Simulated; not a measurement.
# Filling a parabolic well with ω = 0.082 hartree*, 20 to 28 electrons, part 2 of 3

a radial solver, non-relativistic spin-polarised Kohn-Sham, LDA (Slater exchange, Perdew-Wang correlation), spherically averaged shells. Earlier steps stand in the parts before.

## (5) 23 electrons

Next run: add 1f up. The run's settings:

```ini
kind = parabolic
xc = PW
omega = 0.082  # hartree
z = 0  # e
electrons = 23
background = 0  # e
configuration = 1s2 1p6 1d10 2s2 1f(up 3, down 0)
```

Main fields of the result record, rounded:

```text
{
  "status": "converged",
  "energy_total [hartree]": 30.115289,
  "energy_kinetic [hartree]": 0.9713789,
  "energy_external [hartree]": 10.44836,
  "energy_hartree [hartree]": 21.20646,
  "energy_xc [hartree]": -2.510908,
  "energy_background [hartree]": 0.0,
  "orbitals [level, occupation, hartree, mean radius in bohr]": [
    ["1s up", 1, 2.16836, 9.93038],
    ["1p up", 3, 2.18127, 11.0642],
    ["1d up", 5, 2.19982, 11.8286],
    ["2s up", 1, 2.2176, 8.4462],
    ["1f up", 3, 2.2232, 12.4299],
    ["1s down", 1, 2.17195, 9.63662],
    ["1p down", 3, 2.18575, 10.9428],
    ["1d down", 5, 2.20475, 11.7831],
    ["2s down", 1, 2.21948, 8.60258]
  ],
  "r2_mean [bohr^2]": 135.1209,
  "mag [bohr magneton]": 3,
  "err": 2.4e-10
}
```

Next run: add 1f down. Changed: configuration = 1s2 1p6 1d10 2s2 1f(up 2, down 1).

Result:

```text
{
  "status": "converged",
  "energy_total [hartree]": 30.1187061,
  "energy_kinetic [hartree]": 0.9708995,
  "energy_external [hartree]": 10.44988,
  "energy_hartree [hartree]": 21.20503,
  "energy_xc [hartree]": -2.507103,
  "energy_background [hartree]": 0.0,
  "orbitals [level, occupation, hartree, mean radius in bohr]": [
    ["1s up", 1, 2.16945, 9.83778],
    ["1p up", 3, 2.18264, 11.0262],
    ["1d up", 5, 2.20133, 11.8143],
    ["2s up", 1, 2.21809, 8.49204],
    ["1f up", 2, 2.22477, 12.428],
    ["1s down", 1, 2.17065, 9.74049],
    ["1p down", 3, 2.18413, 10.9862],
    ["1d down", 5, 2.20297, 11.7994],
    ["2s down", 1, 2.21871, 8.54385],
    ["1f down", 1, 2.22648, 12.4264]
  ],
  "r2_mean [bohr^2]": 135.1406,
  "mag [bohr magneton]": 1,
  "err": 2.8e-10
}
```

Next run: add 2p up. Changed: configuration = 1s2 1p6 1d10 2s2 1f(up 2, down 0) 2p(up 1, down 0).

Result:

```text
{
  "status": "converged",
  "energy_total [hartree]": 30.1412268,
  "energy_kinetic [hartree]": 0.9815679,
  "energy_external [hartree]": 10.46008,
  "energy_hartree [hartree]": 21.1972,
  "energy_xc [hartree]": -2.497612,
  "energy_background [hartree]": 0.0,
  "orbitals [level, occupation, hartree, mean radius in bohr]": [
    ["1s up", 1, 2.16854, 10.1125],
    ["1p up", 3, 2.18093, 11.1338],
    ["1d up", 5, 2.19923, 11.8709],
    ["2s up", 1, 2.21947, 8.53336],
    ["1f up", 2, 2.22243, 12.4611],
    ["2p up", 1, 2.24897, 9.84152],
    ["1s down", 1, 2.17311, 10.1819],
    ["1p down", 3, 2.1853, 11.168],
    ["1d down", 5, 2.20348, 11.8869],
    ["2s down", 1, 2.22449, 8.48558]
  ],
  "r2_mean [bohr^2]": 135.2724,
  "mag [bohr magneton]": 3,
  "err": 4.4e-10
}
```

Next run: move 1f up to 1f down: the same state as a run above.

Next run: move 2s down to 1f up. Changed: configuration = 1s2 1p6 1d10 2s(up 1, down 0) 1f(up 4, down 0).

Result:

```text
{
  "status": "converged",
  "energy_total [hartree]": 30.11969,
  "energy_kinetic [hartree]": 0.9874401,
  "energy_external [hartree]": 10.45436,
  "energy_hartree [hartree]": 21.20304,
  "energy_xc [hartree]": -2.525159,
  "energy_background [hartree]": 0.0,
  "orbitals [level, occupation, hartree, mean radius in bohr]": [
    ["1s up", 1, 2.1643, 9.04024],
    ["1p up", 3, 2.17999, 10.8433],
    ["1d up", 5, 2.19936, 11.7572],
    ["2s up", 1, 2.20673, 8.52529],
    ["1f up", 4, 2.22304, 12.4051],
    ["1s down", 1, 2.17206, 9.28349],
    ["1p down", 3, 2.18701, 10.7733],
    ["1d down", 5, 2.20665, 11.7028]
  ],
  "r2_mean [bohr^2]": 135.1986,
  "mag [bohr magneton]": 5,
  "err": 2.2e-10
}
```

| candidate | configuration | above the lowest (hartree*) |
| --- | --- | --- |
| add 1f up | 1s2 1p6 1d10 2s2 1f(up 3, down 0) | lowest |
| add 1f down | 1s2 1p6 1d10 2s2 1f(up 2, down 1) | 0.00342 |
| add 2p up | 1s2 1p6 1d10 2s2 1f(up 2, down 0) 2p(up 1, down 0) | 0.0259 |
| move 1f up to 1f down | 1s2 1p6 1d10 2s2 1f(up 2, down 1) | 0.00342 |
| move 2s down to 1f up | 1s2 1p6 1d10 2s(up 1, down 0) 1f(up 4, down 0) | 0.00440 |

Lowest: 1s2 1p6 1d10 2s2 1f(up 3, down 0).

## (6) Electron number 24

Next run: add 1f up. The run's settings:

```ini
kind = parabolic
xc = PW
omega = 0.082  # hartree
z = 0  # e
electrons = 24
background = 0  # e
configuration = 1s2 1p6 1d10 2s2 1f(up 4, down 0)
```

Main fields of the result record, rounded:

```text
{
  "status": "converged",
  "energy_total [hartree]": 32.370339,
  "energy_kinetic [hartree]": 1.017241,
  "energy_external [hartree]": 11.21878,
  "energy_hartree [hartree]": 22.76047,
  "energy_xc [hartree]": -2.626145,
  "energy_background [hartree]": 0.0,
  "orbitals [level, occupation, hartree, mean radius in bohr]": [
    ["1s up", 1, 2.23311, 10.0157],
    ["1p up", 3, 2.24582, 11.1908],
    ["1d up", 5, 2.26395, 11.9676],
    ["2s up", 1, 2.28073, 8.5202],
    ["1f up", 4, 2.28678, 12.5729],
    ["1s down", 1, 2.23763, 9.60954],
    ["1p down", 3, 2.25155, 11.0248],
    ["1d down", 5, 2.27028, 11.906],
    ["2s down", 1, 2.28317, 8.74632]
  ],
  "r2_mean [bohr^2]": 139.039,
  "mag [bohr magneton]": 4,
  "err": 1.7e-09
}
```

Next run: add 1f down. Changed: configuration = 1s2 1p6 1d10 2s2 1f(up 3, down 1).

Result:

```text
{
  "status": "converged",
  "energy_total [hartree]": 32.3752727,
  "energy_kinetic [hartree]": 1.016554,
  "energy_external [hartree]": 11.22098,
  "energy_hartree [hartree]": 22.75839,
  "energy_xc [hartree]": -2.620652,
  "energy_background [hartree]": 0.0,
  "orbitals [level, occupation, hartree, mean radius in bohr]": [
    ["1s up", 1, 2.2341, 9.92162],
    ["1p up", 3, 2.24708, 11.1527],
    ["1d up", 5, 2.26535, 11.9533],
    ["2s up", 1, 2.28115, 8.56763],
    ["1f up", 3, 2.28824, 12.5709],
    ["1s down", 1, 2.23636, 9.72017],
    ["1p down", 3, 2.24993, 11.0709],
    ["1d down", 5, 2.2685, 11.9232],
    ["2s down", 1, 2.28236, 8.67983],
    ["1f down", 1, 2.29152, 12.5674]
  ],
  "r2_mean [bohr^2]": 139.0662,
  "mag [bohr magneton]": 2,
  "err": 2.4e-10
}
```

Next run: add 2p up. Changed: configuration = 1s2 1p6 1d10 2s2 1f(up 3, down 0) 2p(up 1, down 0).

Result:

```text
{
  "status": "converged",
  "energy_total [hartree]": 32.395507,
  "energy_kinetic [hartree]": 1.027276,
  "energy_external [hartree]": 11.23027,
  "energy_hartree [hartree]": 22.75036,
  "energy_xc [hartree]": -2.612395,
  "energy_background [hartree]": 0.0,
  "orbitals [level, occupation, hartree, mean radius in bohr]": [
    ["1s up", 1, 2.23328, 10.206],
    ["1p up", 3, 2.24545, 11.261],
    ["1d up", 5, 2.26334, 12.0088],
    ["2s up", 1, 2.28259, 8.59775],
    ["1f up", 3, 2.28601, 12.6023],
    ["2p up", 1, 2.31179, 9.90122],
    ["1s down", 1, 2.23896, 10.1997],
    ["1p down", 3, 2.25115, 11.2637],
    ["1d down", 5, 2.26903, 12.0136],
    ["2s down", 1, 2.28809, 8.58329]
  ],
  "r2_mean [bohr^2]": 139.1814,
  "mag [bohr magneton]": 4,
  "err": 2e-09
}
```

Next run: move 1f up to 1f down: the same state as a run above.

Next run: move 2s down to 1f up. Changed: configuration = 1s2 1p6 1d10 2s(up 1, down 0) 1f(up 5, down 0).

Result:

```text
{
  "status": "converged",
  "energy_total [hartree]": 32.3745957,
  "energy_kinetic [hartree]": 1.032932,
  "energy_external [hartree]": 11.22445,
  "energy_hartree [hartree]": 22.75793,
  "energy_xc [hartree]": -2.64072,
  "energy_background [hartree]": 0.0,
  "orbitals [level, occupation, hartree, mean radius in bohr]": [
    ["1s up", 1, 2.22918, 9.1064],
    ["1p up", 3, 2.24463, 10.9747],
    ["1d up", 5, 2.26354, 11.9013],
    ["2s up", 1, 2.27021, 8.62476],
    ["1f up", 5, 2.28665, 12.5517],
    ["1s down", 1, 2.23764, 9.23356],
    ["1p down", 3, 2.25277, 10.847],
    ["1d down", 5, 2.27215, 11.8245]
  ],
  "r2_mean [bohr^2]": 139.1093,
  "mag [bohr magneton]": 6,
  "err": 3.3e-10
}
```

| candidate | configuration | above the lowest (hartree*) |
| --- | --- | --- |
| add 1f up | 1s2 1p6 1d10 2s2 1f(up 4, down 0) | lowest |
| add 1f down | 1s2 1p6 1d10 2s2 1f(up 3, down 1) | 0.00493 |
| add 2p up | 1s2 1p6 1d10 2s2 1f(up 3, down 0) 2p(up 1, down 0) | 0.0252 |
| move 1f up to 1f down | 1s2 1p6 1d10 2s2 1f(up 3, down 1) | 0.00493 |
| move 2s down to 1f up | 1s2 1p6 1d10 2s(up 1, down 0) 1f(up 5, down 0) | 0.00426 |

Kept: 1s2 1p6 1d10 2s2 1f(up 4, down 0).

From the same record, its empty bound levels (hartree) and its density (bohr, e/bohr³):

```text
empty: [["2p up", 2.3114], ["1g up", 2.3138], ["2d up", 2.3443], ["1f down", 2.2934], ["2p down", 2.3142], ["1g down", 2.3205], ["2d down", 2.3476]]
r: [0.4717, 1.657, 2.842, 4.027, 5.212, 6.398, 7.583, 8.768, 9.953, 11.14, 12.32, 13.51, 14.69, 15.88, 17.06, 18.25, 19.43, 20.62, 21.81, 22.99]
n: [0.002412, 0.002269, 0.002008, 0.001711, 0.001482, 0.0014, 0.001492, 0.00171, 0.001934, 0.002006, 0.0018, 0.001322, 0.0007641, 0.0003328, 0.0001088, 2.612e-05, 4.742e-06, 6.351e-07, 6.374e-08, 4.983e-09]
```

## (7) 25 electrons

Next run: add 1f up. The run's settings:

```ini
kind = parabolic
xc = PW
omega = 0.082  # hartree
z = 0  # e
electrons = 25
background = 0  # e
configuration = 1s2 1p6 1d10 2s2 1f(up 5, down 0)
```

Main fields of the result record, rounded:

```text
{
  "status": "converged",
  "energy_total [hartree]": 34.6886236,
  "energy_kinetic [hartree]": 1.061549,
  "energy_external [hartree]": 12.00967,
  "energy_hartree [hartree]": 24.35961,
  "energy_xc [hartree]": -2.742209,
  "energy_background [hartree]": 0.0,
  "orbitals [level, occupation, hartree, mean radius in bohr]": [
    ["1s up", 1, 2.29709, 10.0942],
    ["1p up", 3, 2.30961, 11.3133],
    ["1d up", 5, 2.32735, 12.1035],
    ["2s up", 1, 2.34316, 8.59703],
    ["1f up", 5, 2.34967, 12.7133],
    ["1s down", 1, 2.30243, 9.56717],
    ["1p down", 3, 2.31649, 11.0999],
    ["1d down", 5, 2.33498, 12.0251],
    ["2s down", 1, 2.34615, 8.9024]
  ],
  "r2_mean [bohr^2]": 142.8872,
  "mag [bohr magneton]": 5,
  "err": 7.2e-10
}
```

Next run: add 1f down. Changed: configuration = 1s2 1p6 1d10 2s2 1f(up 4, down 1).

Result:

```text
{
  "status": "converged",
  "energy_total [hartree]": 34.6949685,
  "energy_kinetic [hartree]": 1.060669,
  "energy_external [hartree]": 12.0125,
  "energy_hartree [hartree]": 24.35695,
  "energy_xc [hartree]": -2.735144,
  "energy_background [hartree]": 0.0,
  "orbitals [level, occupation, hartree, mean radius in bohr]": [
    ["1s up", 1, 2.29799, 9.99807],
    ["1p up", 3, 2.31078, 11.275],
    ["1d up", 5, 2.32865, 12.0891],
    ["2s up", 1, 2.34351, 8.64639],
    ["1f up", 4, 2.35103, 12.711],
    ["1s down", 1, 2.30119, 9.68469],
    ["1p down", 3, 2.31489, 11.149],
    ["1d down", 5, 2.3332, 12.0433],
    ["2s down", 1, 2.34529, 8.82813],
    ["1f down", 1, 2.35578, 12.7056]
  ],
  "r2_mean [bohr^2]": 142.9209,
  "mag [bohr magneton]": 3,
  "err": 4.4e-10
}
```

Next run: add 2p up. Changed: configuration = 1s2 1p6 1d10 2s2 1f(up 4, down 0) 2p(up 1, down 0).

Result:

```text
{
  "status": "converged",
  "energy_total [hartree]": 34.7130163,
  "energy_kinetic [hartree]": 1.071416,
  "energy_external [hartree]": 12.02093,
  "energy_hartree [hartree]": 24.34874,
  "energy_xc [hartree]": -2.728072,
  "energy_background [hartree]": 0.0,
  "orbitals [level, occupation, hartree, mean radius in bohr]": [
    ["1s up", 1, 2.29724, 10.2923],
    ["1p up", 3, 2.30922, 11.384],
    ["1d up", 5, 2.32673, 12.1435],
    ["2s up", 1, 2.34499, 8.66482],
    ["1f up", 4, 2.3489, 12.7408],
    ["2p up", 1, 2.37392, 9.96003],
    ["1s down", 1, 2.30393, 10.2042],
    ["1p down", 3, 2.31615, 11.3535],
    ["1d down", 5, 2.33376, 12.1367],
    ["2s down", 1, 2.35095, 8.69101]
  ],
  "r2_mean [bohr^2]": 143.0212,
  "mag [bohr magneton]": 5,
  "err": 5.3e-10
}
```

Next run: move 1f up to 1f down: the same state as a run above.

Next run: move 2s down to 1f up. Changed: configuration = 1s2 1p6 1d10 2s(up 1, down 0) 1f(up 6, down 0).

Result:

```text
{
  "status": "converged",
  "energy_total [hartree]": 34.692747,
  "energy_kinetic [hartree]": 1.076963,
  "energy_external [hartree]": 12.01505,
  "energy_hartree [hartree]": 24.35778,
  "energy_xc [hartree]": -2.757053,
  "energy_background [hartree]": 0.0,
  "orbitals [level, occupation, hartree, mean radius in bohr]": [
    ["1s up", 1, 2.29328, 9.17027],
    ["1p up", 3, 2.30851, 11.1034],
    ["1d up", 5, 2.32697, 12.0425],
    ["2s up", 1, 2.33301, 8.72572],
    ["1f up", 6, 2.34954, 12.6956],
    ["1s down", 1, 2.30233, 9.16942],
    ["1p down", 3, 2.31767, 10.9135],
    ["1d down", 5, 2.33682, 11.9421]
  ],
  "r2_mean [bohr^2]": 142.9513,
  "mag [bohr magneton]": 7,
  "err": 3.7e-11
}
```

| candidate | configuration | above the lowest (hartree*) |
| --- | --- | --- |
| add 1f up | 1s2 1p6 1d10 2s2 1f(up 5, down 0) | lowest |
| add 1f down | 1s2 1p6 1d10 2s2 1f(up 4, down 1) | 0.00634 |
| add 2p up | 1s2 1p6 1d10 2s2 1f(up 4, down 0) 2p(up 1, down 0) | 0.0244 |
| move 1f up to 1f down | 1s2 1p6 1d10 2s2 1f(up 4, down 1) | 0.00634 |
| move 2s down to 1f up | 1s2 1p6 1d10 2s(up 1, down 0) 1f(up 6, down 0) | 0.00412 |

The series goes on from 1s2 1p6 1d10 2s2 1f(up 5, down 0).

(Part 2 of 3 ends here.)
